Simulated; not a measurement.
# LiIn2: structure types compared, part 2 of 3

2 trial structures of LiIn2 are relaxed, then compared.

DFT PBE, scalar-relativistic, plane waves, PAW. Earlier steps stand in the parts before.

### Step 4. Full relaxation (candidate A)

File input.yaml:

```yaml
crystal:
  lattice:
    - [-2.316860411, 2.316860411, 3.2459801284]
    - [2.316860411, -2.316860411, 3.2459801284]
    - [2.316860411, 2.316860411, -3.2459801284]
  atoms:
    - { symbol: Li, position: [0.0, 0.0, 0.0] }
    - { symbol: In, position: [0.75, 0.25, 0.5] }
    - { symbol: In, position: [0.25, 0.75, 0.5] }
basis:
  ecutwfc: 420
kpoints:
  mp_grid: { grid: [14, 14, 14] }
hamiltonian:
  xc: pbe
scf:
  occupations: { method: gaussian, width: 0.1 }
output:
  forces: true
  stress: true
  eigenvalues: true
relax:
  adjacent_minimum: "off"
  f_tol: 0.01
  max_steps: 80
  cell: { stress_tol: 0.05 }
```

Started as:

```sh
dft run input.yaml --threads 1 --pin off --max-ram 2560MiB --backend cpu --events-out ev --progress --plain --runs-dir out
```

Log:

```text
Warning: RAYON_NUM_THREADS=1 ignored (pool sized by the plan → 1); use --threads N
Engine: dft, aarch64-unknown-linux-gnu
Pseudopotentials: kind: paw
Pseudopotential: Li, paw, valence charge 3, recommended cutoff 420 eV (normal), Li.paw
Pseudopotential: In, paw, valence charge 13, recommended cutoff 420 eV (normal), In.paw
Functional definition: PBE
  parameter kappa = 0.804
  parameter beta = 0.06672455060314922
  exchange = pbe_x(kappa = kappa, mu = beta*pi^2/3)
  correlation = pbe_c(beta = beta)
Crystal: 3 atoms, lattice volume = 69.696 Å³
Basis set: ecut = 420 eV, 1363 PW (Γ), exchange–correlation on 64×64×64 points (8 copies of the dense FFT grid, shifted against one another)
Bands: 19, of which v1, the nominal top of the filled ones, is band 15 counted from 1 (14 counted from 0)
Symmetry: 16 space group operations
Space group: I4/mmm (ITA 139), of the structure as read, at distance tolerance 4.1e-5 Å
k-points: 244 of 2744
Non-local potential: Li, projectors of the file, l = 0: 3, l = 1: 2, l = 2: 1
Non-local potential: In, projectors of the file, l = 0: 2, l = 1: 2, l = 2: 2, l = 3: 2
PAW form: soft (Blöchl's): semilocal exchange-correlation on the pseudo side does not see the compensation charge
PAW one-centre angular grid: Li, 110 points (default); XC on 64 Gauss nodes
PAW one-centre angular grid: In, 590 points (default); XC on 64 Gauss nodes
Initial density: superposition of atomic densities (neutral atoms: chi_scale 0, normalization atom), corrected by the library's trained network
Initial wavefunctions: pseudopotential atomic-orbital guess
Functional: x = pbe(κ = 0.804, μ = 0.2195149727645171), c = pbe(β = 0.06672455060314922)
SCF iter   1: F=—  HF=-11400.655289 eV  |F-HF|=—  |Δ(HF+E_count)|=         —  Δρ=9.11e-4  dr2=1.34e-3  ethr=1.77e-3  ⟨swp⟩=5.4  Hψ=22288  notcnv=0
preconditioner: auto → Kerker (q_TF=auto, 2.357 Å⁻¹)  [metal: Δε(μ)=0.023 eV  Ē_g=15.212 eV  σ=0.100 eV  W_gap=0.13  n_scr=14 (ndim 8)  ℏωp=23.1 eV  f_vac=0.008  D(μ)=1.30/eV (n_scr^D=8)]
SCF iter   2: F=—  HF=-11400.653450 eV  |F-HF|=—  |Δ(HF+E_count)|=   1.84e-3  Δρ=6.75e-4  dr2=7.20e-4  ethr=4.62e-6  ⟨swp⟩=2.1  Hψ=9447  notcnv=0
SCF iter   3: F=—  HF=-11400.653473 eV  |F-HF|=—  |Δ(HF+E_count)|=   2.25e-5  Δρ=4.76e-4  dr2=2.79e-4  ethr=2.48e-6  ⟨swp⟩=2.4  Hψ=7733  notcnv=0
SCF iter   4: F=—  HF=-11400.653461 eV  |F-HF|=—  |Δ(HF+E_count)|=   1.14e-5  Δρ=3.89e-4  dr2=7.96e-5  ethr=9.62e-7  ⟨swp⟩=2.0  Hψ=5375  notcnv=0
SCF iter   5: F=—  HF=-11400.653425 eV  |F-HF|=—  |Δ(HF+E_count)|=   3.60e-5  Δρ=6.61e-5  dr2=2.39e-6  ethr=2.75e-7  ⟨swp⟩=2.0  Hψ=7851  notcnv=0
SCF iter   6: F=—  HF=-11400.653426 eV  |F-HF|=—  |Δ(HF+E_count)|=   8.43e-7  Δρ=5.19e-5  dr2=1.55e-6  ethr=8.23e-9  ⟨swp⟩=2.0  Hψ=5401  notcnv=0
SCF iter   7: F=—  HF=-11400.653426 eV  |F-HF|=—  |Δ(HF+E_count)|=   5.62e-7  Δρ=2.35e-5  dr2=3.38e-7  ethr=5.34e-9  ⟨swp⟩=2.2  Hψ=7852  notcnv=0
SCF iter   8: F=-11400.653426 eV  HF=-11400.653426 eV  |F-HF|=1.07e-9  |Δ(HF+E_count)|=   1.66e-7  Δρ=1.31e-6  dr2=1.28e-9  ethr=3.45e-10  ⟨swp⟩=5.9  Hψ=20296  notcnv=0
SCF 1 converged in 8 iterations: F = -11400.653426 eV  dr2 = 1.28e-9
relax step   1: F+E_penalty+E_count = -11400.65342551 eV  Δ(F+E_penalty+E_count) = +0.000e0 eV  max|allowed force component| = 1.301e-18 eV/Å  Δτ_max = 0.0000 Å  P = +0.539 GPa  Ω = 69.696 Å³  (8 SCF iters, dr2 threshold 1.00e-7 eV, accepted)
Crystal: 3 atoms, lattice volume = 71.195 Å³
Basis set: ecut = 420 eV, 1411 PW (Γ), exchange–correlation on 64×64×64 points (8 copies of the dense FFT grid, shifted against one another)
Initial density: handed on by an earlier stage of this run
Initial wavefunctions: those handed on with the density
iter 1 solved again at ethr=1.99e-6 eV; its pass at ethr=3.10e-3 eV (dr2=5.79e-4 eV) is discarded
SCF iter   1: F=—  HF=-11400.655699 eV  |F-HF|=—  |Δ(HF+E_count)|=         —  Δρ=6.77e-4  dr2=6.24e-4  ethr=1.99e-6  ⟨swp⟩=2.0  Hψ=30307  notcnv=0
preconditioner: auto → Kerker (q_TF=auto, 2.349 Å⁻¹)  [metal: Δε(μ)=0.008 eV  Ē_g=15.150 eV  σ=0.100 eV  W_gap=0.04  n_scr=14 (ndim 8)  ℏωp=22.9 eV  f_vac=0.006  D(μ)=1.38/eV (n_scr^D=8)]
SCF iter   2: F=—  HF=-11400.655553 eV  |F-HF|=—  |Δ(HF+E_count)|=   1.45e-4  Δρ=4.65e-4  dr2=2.77e-4  ethr=1.99e-6  ⟨swp⟩=1.2  Hψ=5057  notcnv=0
SCF iter   3: F=—  HF=-11400.655460 eV  |F-HF|=—  |Δ(HF+E_count)|=   9.37e-5  Δρ=1.22e-4  dr2=2.77e-5  ethr=9.57e-7  ⟨swp⟩=2.0  Hψ=5459  notcnv=0
SCF iter   4: F=—  HF=-11400.655453 eV  |F-HF|=—  |Δ(HF+E_count)|=   6.79e-6  Δρ=4.89e-5  dr2=3.44e-6  ethr=9.54e-8  ⟨swp⟩=2.3  Hψ=6326  notcnv=0
SCF iter   5: F=-11400.655453 eV  HF=-11400.655453 eV  |F-HF|=1.88e-8  |Δ(HF+E_count)|=   1.30e-7  Δρ=1.33e-5  dr2=2.61e-7  ethr=1.03e-9  ⟨swp⟩=3.9  Hψ=21427  notcnv=0
SCF 2 converged in 5 iterations: F = -11400.655453 eV  dr2 = 2.61e-7
relax step   2: F+E_penalty+E_count = -11400.65545272 eV  Δ(F+E_penalty+E_count) = -2.027e-3 eV  max|allowed force component| = 3.469e-18 eV/Å  Δτ_max = 0.0000 Å  P = -0.065 GPa  Ω = 71.195 Å³  energy of the carried Pulay correction = -2.898e-4 eV  (5 SCF iters, dr2 threshold 3.00e-7 eV, accepted)
Crystal: 3 atoms, lattice volume = 71.045 Å³
iter 1 solved again at ethr=2.83e-8 eV; its pass at ethr=3.10e-3 eV (dr2=8.22e-6 eV) is discarded
SCF iter   1: F=—  HF=-11400.655570 eV  |F-HF|=—  |Δ(HF+E_count)|=         —  Δρ=7.81e-5  dr2=7.32e-6  ethr=2.83e-8  ⟨swp⟩=3.7  Hψ=28813  notcnv=0
preconditioner: auto → Kerker (q_TF=auto, 2.350 Å⁻¹)  [metal: Δε(μ)=0.011 eV  Ē_g=15.138 eV  σ=0.100 eV  W_gap=0.06  n_scr=14 (ndim 8)  ℏωp=22.9 eV  f_vac=0.005  D(μ)=1.37/eV (n_scr^D=8)]
SCF iter   2: F=—  HF=-11400.655559 eV  |F-HF|=—  |Δ(HF+E_count)|=   1.10e-5  Δρ=5.30e-5  dr2=3.21e-6  ethr=2.52e-8  ⟨swp⟩=1.0  Hψ=4636  notcnv=0
SCF iter   3: F=—  HF=-11400.655558 eV  |F-HF|=—  |Δ(HF+E_count)|=   9.55e-7  Δρ=1.10e-5  dr2=2.04e-7  ethr=1.11e-8  ⟨swp⟩=2.0  Hψ=5481  notcnv=0
SCF iter   4: F=-11400.655558 eV  HF=-11400.655558 eV  |F-HF|=5.48e-9  |Δ(HF+E_count)|=   6.84e-8  Δρ=4.16e-6  dr2=1.85e-8  ethr=8.38e-11  ⟨swp⟩=3.6  Hψ=19889  notcnv=0
SCF 3 converged in 4 iterations: F = -11400.655558 eV  dr2 = 1.85e-8
relax step   3: F+E_penalty+E_count = -11400.65555830 eV  Δ(F+E_penalty+E_count) = -1.056e-4 eV  max|allowed force component| = 6.939e-18 eV/Å  Δτ_max = 0.0000 Å  P = -0.009 GPa  Ω = 71.045 Å³  energy of the carried Pulay correction = -2.612e-4 eV  (4 SCF iters, dr2 threshold 2.43e-8 eV, accepted)
Initial wavefunctions: pseudopotential atomic-orbital guess (no wavefunctions were taken with the density)
iter 1 solved again at ethr=2.94e-7 eV; its pass at ethr=3.10e-3 eV (dr2=8.52e-5 eV) is discarded
SCF iter   1: F=—  HF=-11400.655823 eV  |F-HF|=—  |Δ(HF+E_count)|=         —  Δρ=3.92e-5  dr2=1.89e-7  ethr=2.94e-7  ⟨swp⟩=2.3  Hψ=32708  notcnv=0
preconditioner: auto → Kerker (q_TF=auto, 2.350 Å⁻¹)  [metal: Δε(μ)=0.011 eV  Ē_g=15.140 eV  σ=0.100 eV  W_gap=0.06  n_scr=14 (ndim 8)  ℏωp=22.9 eV  f_vac=0.005  D(μ)=1.37/eV (n_scr^D=8)]
SCF iter   2: F=—  HF=-11400.655816 eV  |F-HF|=—  |Δ(HF+E_count)|=   6.81e-6  Δρ=1.86e-5  dr2=4.53e-8  ethr=6.52e-10  ⟨swp⟩=2.1  Hψ=8218  notcnv=0
SCF iter   3: F=—  HF=-11400.655817 eV  |F-HF|=—  |Δ(HF+E_count)|=   9.33e-7  Δρ=5.10e-6  dr2=8.03e-9  ethr=1.56e-10  ⟨swp⟩=2.3  Hψ=7971  notcnv=0
SCF iter   4: F=—  HF=-11400.655817 eV  |F-HF|=—  |Δ(HF+E_count)|=   4.76e-8  Δρ=8.12e-7  dr2=7.99e-10  ethr=2.77e-11  ⟨swp⟩=2.0  Hψ=5496  notcnv=0
SCF iter   5: F=—  HF=-11400.655817 eV  |F-HF|=—  |Δ(HF+E_count)|=  9.84e-10  Δρ=2.77e-7  dr2=6.01e-11  ethr=2.75e-12  ⟨swp⟩=2.9  Hψ=8229  notcnv=0
SCF iter   6: F=-11400.655817 eV  HF=-11400.655817 eV  |F-HF|=5.46e-12  |Δ(HF+E_count)|=  5.28e-11  Δρ=5.79e-8  dr2=4.02e-12  ethr=1.00e-12  ⟨swp⟩=5.9  Hψ=20071  notcnv=0
SCF 4 converged in 6 iterations: F = -11400.655817 eV  dr2 = 4.02e-12
relax step   4: F+E_penalty+E_count = -11400.65581716 eV  Δ(F+E_penalty+E_count) = -2.589e-4 eV  max|allowed force component| = 6.939e-18 eV/Å  Δτ_max = 0.0000 Å  P = -0.010 GPa  Ω = 71.045 Å³  stress off target by 3.72e-2 GPa  SCF on the basis re-selected at this cell (its energy is not comparable with the rows above)  (6 SCF iters)
basis re-selected at this cell: Δ(F+E_penalty+E_count) = -2.589e-4 eV, ΔP = -0.001 GPa vs the last step (what re-selecting the basis moved, of the pressure what is left beyond the Pulay correction that the steps carried, after the strain that the cell walked since its last selection, with what the two solves' SCF thresholds leave and, on support functions, any second-order correction that the steps lacked; it is no measure of the basis error at this ecutwfc). This SCF's stress stands 3.72e-2 GPa from its target on what of the cell is left free (relax.cell.stress_tol is 5.00e-2 GPa) and its largest allowed force component is 6.94e-18 eV/Å (relax.f_tol is 1.00e-2 eV/Å): within both
SCF converged after 6 iterations
Free energy (F): -11400.655817 eV
Harris-Foulkes:  -11400.655817 eV  (|F-HF|=5.46e-12)
Internal energy: -11400.648949 eV  (E = F + TS)
E sigma→0 (E₀):  -11400.652383 eV
Entropy (-TS):   -0.006868 eV (-2.289 meV/atom)
Fermi energy:    7.549745 eV
--- Per-component energies (eV) ---
  E_band       = -184.745374
  E_kinetic    = 505.217659
  E_local      = -2543.866558  (includes V_loc(G=0)·N_el)
  E_nonlocal   = 698.618231
  E_hartree    = 990.469699
  E_xc         = -441.997365
  E_vxc        = -212.994336  (∫ρ·V_xc dr)
  E_paw        = -8326.472985  (= ΣΔE_a)
  E_vpaw       = -612.659794  (= ΣTr[D̂ρ^β])
  E_aug_tail   = 0.000065  (compensation charges beyond the density's cutoff)
  E_ewald      = -2282.617696
  E_smearing   = -0.006868  (= −TS)
  E_closure    = 0.000000  (closes the sum)
  Σ components = -11400.655817   (vs F -11400.655817, Δ=0.00e0)
--- Forces (eV/Å), atoms counted from 1 ---
  atom   1  Li     0.00000000     0.00000000     0.00000000
  atom   2  In     0.00000000     0.00000000     0.00000000
  atom   3  In     0.00000000     0.00000000    -0.00000000
  max |Σ_I F_I| component: 0.00e0 eV/Å
--- Stress (GPa, compression-positive) ---
       -0.034269      -0.000000      -0.000000
       -0.000000      -0.034269       0.000000
        0.000000      -0.000000       0.037195
  P = ⅓ Tr σ = -0.0104 GPa (-0.104 kbar)
--- Band table (eV; the first three rows and the last of 244) ---
  k-point 0: bands = ["-38.6578", "-7.0913", "-7.0860", "-6.9610", "-6.9610", "-6.9582", "-6.7004", "-6.6980", "-6.6980", "-6.5502", "-6.5455", "-0.6686", "8.2266", "8.8535", "8.8886", "8.8886", "11.2226", "11.2226", "11.2630"]
  k-point 1: bands = ["-38.6578", "-7.0891", "-7.0721", "-6.9619", "-6.9533", "-6.9505", "-6.7061", "-6.7036", "-6.6975", "-6.5679", "-6.5468", "-0.6012", "7.5070", "8.5731", "8.6057", "9.7845", "10.9378", "11.5366", "11.5849"]
  k-point 2: bands = ["-38.6578", "-7.0853", "-7.0306", "-6.9643", "-6.9315", "-6.9287", "-6.7221", "-6.7195", "-6.6961", "-6.6199", "-6.5479", "-0.3989", "6.7057", "8.0050", "8.0344", "9.9969", "11.1082", "12.1053", "12.1883"]
  k-point 243: bands = ["-38.6577", "-7.0598", "-6.9771", "-6.9267", "-6.8162", "-6.8162", "-6.7950", "-6.7950", "-6.7841", "-6.6899", "-6.5575", "1.8965", "4.5293", "4.9100", "6.2247", "6.2247", "11.0506", "15.4876", "15.4876"]
--- Relaxed structure (3 steps of the walk, 3 accepted, 1 SCFs on fresh bases) ---
  F+E_penalty+E_count = -11400.65581716 eV   max|allowed force component| = 6.939e-18 eV/Å   (the final SCF, on the basis selected at the relaxed cell)
  cell:  # Å, volume = 71.0445 Å³
    - [-2.3275532603449918, 2.327553260344991, 3.278472002991809]
    - [2.3275532603449918, -2.327553260344991, 3.278472002991809]
    - [2.3275532603449918, 2.327553260344991, -3.278472002991809]
  atoms:
    - { symbol: Li, position: [-2.8423948862166017e-36, 3.097486886042323e-34, 3.143228900471827e-34] }
    - { symbol: In, position: [0.7499999999999998, 0.25, 0.4999999999999999] }
    - { symbol: In, position: [0.25, 0.7499999999999998, 0.4999999999999999] }
```

It took 68 s on 1 thread of Arm Neoverse V2, shared host; peak memory 0.55 GiB.

Relaxation path:

```csv
step,E - E(step 1) (eV/cell),largest force component (eV/Å),pressure (GPa),volume (Å³)
1,0.0000,0.0000,0.54,69.70
2,-0.0020,0.0000,-0.07,71.19
3,-0.0021,0.0000,-0.01,71.04
4,-0.0024,0.0000,-0.01,71.04
```

Step 1 is the start. Step 4 repeats the geometry before it on a plane-wave basis chosen anew for that cell, so its energy need not be comparable with the rows above.

Lengths and angles in the start's conventional setting:

|  | before | after | change |
| --- | --- | --- | --- |
| a (Å) | 4.634 | 4.655 | +0.5 % |
| b (Å) | 4.634 | 4.655 | +0.5 % |
| c (Å) | 6.492 | 6.557 | +1.0 % |
| volume (Å³/atom) | 23.23 | 23.68 | +1.9 % |
| shortest distance (Å) | 2.829 | 2.847 | +0.6 % |
| space group (0.01 Å) | I4/mmm | I4/mmm | same |

Forces and stress were held to the start's 16 operations: a distortion of lower symmetry was not tested.

### Step 5. Variant: xc_grid 4

Changes to input.yaml since step 4:

```diff
@@ -11,2 +11,3 @@
   ecutwfc: 420
+  xc_grid: 4
 kpoints:
@@ -19,4 +20,4 @@
   forces: true
+  eigenvalues: true
   stress: true
-  eigenvalues: true
 relax:
```

Started as:

```sh
dft run input.yaml --threads 1 --pin off --max-ram 2560MiB --backend cpu --events-out ev --progress --plain --runs-dir out
```

Log, cut to the lines that bear on the results:

```text
Warning: RAYON_NUM_THREADS=1 ignored (pool sized by the plan → 1); use --threads N
[...]
[... 4 set-up lines as earlier in the session ...]
[...]
Crystal: 3 atoms, lattice volume = 69.696 Å³
[...]
  cell:  # Å, volume = 71.0445 Å³
    - [-2.327553269635064, 2.327553269635064, 3.278472015135192]
    - [2.327553269635064, -2.327553269635064, 3.278472015135192]
    - [2.327553269635064, 2.327553269635064, -3.278472015135192]
  atoms:
    - { symbol: Li, position: [2.9615688786208345e-36, 3.519205900604794e-34, 3.3510456872798827e-34] }
    - { symbol: In, position: [0.75, 0.25000000000000006, 0.5] }
    - { symbol: In, position: [0.25000000000000006, 0.75, 0.5] }
```

Run time: 76 s. Hardware: 1 thread of Arm Neoverse V2, shared host; peak memory 0.64 GiB.

```
    run     ending  energy change  pressure (GPa)  gap (eV)  force (eV/Å)  cycles  time
 step 4  converged              0             0.0      0.00          0.00       -  68 s
variant  converged   0.0 meV/atom             0.0      0.00          0.00       -  76 s
```

The changed input (numerical grids) leaves the energy the same to the digits printed.

### Step 6. Candidate B: MoSi2 (C11b) type (I4/mmm, No. 139)

Symmetry: I4/mmm, No. 139, tetragonal system. The conventional cell has a = 3.869 Å, b = 3.869 Å, c = 9.490 Å, α = 90.00°, β = 90.00°, γ = 90.00°. Around Li (site symmetry 4/mmm) lie 10 In at 3.15 to 3.18 Å. In (site symmetry 4mm) has 5 In at 3.13 to 3.18 Å and 5 Li at 3.15 to 3.18 Å as nearest neighbours.

```cif
data_structure
_symmetry_space_group_name_H-M 'I4/mmm'
_symmetry_Int_Tables_number 139
_cell_length_a 3.8685
_cell_length_b 3.8685
_cell_length_c 9.4900
_cell_angle_alpha 90.000
_cell_angle_beta 90.000
_cell_angle_gamma 90.000
_cell_volume 142.02
loop_
_atom_site_label
_atom_site_type_symbol
_atom_site_symmetry_multiplicity
_atom_site_Wyckoff_symbol
_atom_site_fract_x
_atom_site_fract_y
_atom_site_fract_z
_atom_site_occupancy
Li1 Li 2 a 0.00000 0.00000 0.00000 1
In1 In 4 e 0.50000 0.50000 0.16500 1
```

### Step 7. Probe: one point at the start (candidate B)

File input.yaml:

```yaml
crystal:
  lattice:
    - [-1.9342647734, 1.9342647734, 4.7449932722]
    - [1.9342647734, -1.9342647734, 4.7449932722]
    - [1.9342647734, 1.9342647734, -4.7449932722]
  atoms:
    - { symbol: Li, position: [0.0, 0.0, 0.0] }
    - { symbol: In, position: [0.665, 0.665, 0.0] }
    - { symbol: In, position: [0.335, 0.335, 0.0] }
basis:
  ecutwfc: 420
kpoints:
  mp_grid: { grid: [6, 6, 6] }
hamiltonian:
  xc: pbe
scf:
  occupations: { method: gaussian, width: 0.1 }
  lower_state_search: "off"
output:
  forces: true
  stress: true
  eigenvalues: true
```

Started as:

```sh
dft run input.yaml --threads 1 --pin off --max-ram 2560MiB --backend cpu --events-out ev --progress --plain --runs-dir out
```

Log, cut to the lines that bear on the results:

```text
[...]
SCF converged after 7 iterations
Free energy (F): -11400.781512 eV
[...]
E sigma→0 (E₀):  -11400.775322 eV
Entropy (-TS):   -0.012379 eV (-4.126 meV/atom)
Fermi energy:    7.826817 eV
[...]
--- Forces (eV/Å), atoms counted from 1 ---
  atom   1  Li    -0.00000000     0.00000000     0.00000000
  atom   2  In     0.00000000     0.00000000     0.11567642
  atom   3  In     0.00000000     0.00000000    -0.11567642
[...]
--- Stress (GPa, compression-positive) ---
        0.103594       0.000000      -0.000000
        0.000000       0.103594      -0.000000
        0.000000       0.000000      -0.716144
  P = ⅓ Tr σ = -0.1697 GPa (-1.697 kbar)
--- Band table (eV; the first three rows and the last of 30) ---
  k-point 0: bands = ["-38.9808", "-6.7500", "-6.7182", "-6.6321", "-6.6028", "-6.6028", "-6.5714", "-6.5138", "-6.5138", "-6.5113", "-6.3915", "-0.7312", "6.2516", "6.9014", "10.4281", "10.4281", "11.0843", "11.7656", "11.7656"]
[...]
```

Wall time 2.1 s (1 thread of Arm Neoverse V2, shared host); peak memory 0.33 GiB.

Read-out: pressure -0.2 GPa, largest force 0.12 eV/Å, gap on this mesh none (metal). The gap decides the next run's mesh: 16×16×16 points.

(Part 2 of 3 ends here.)
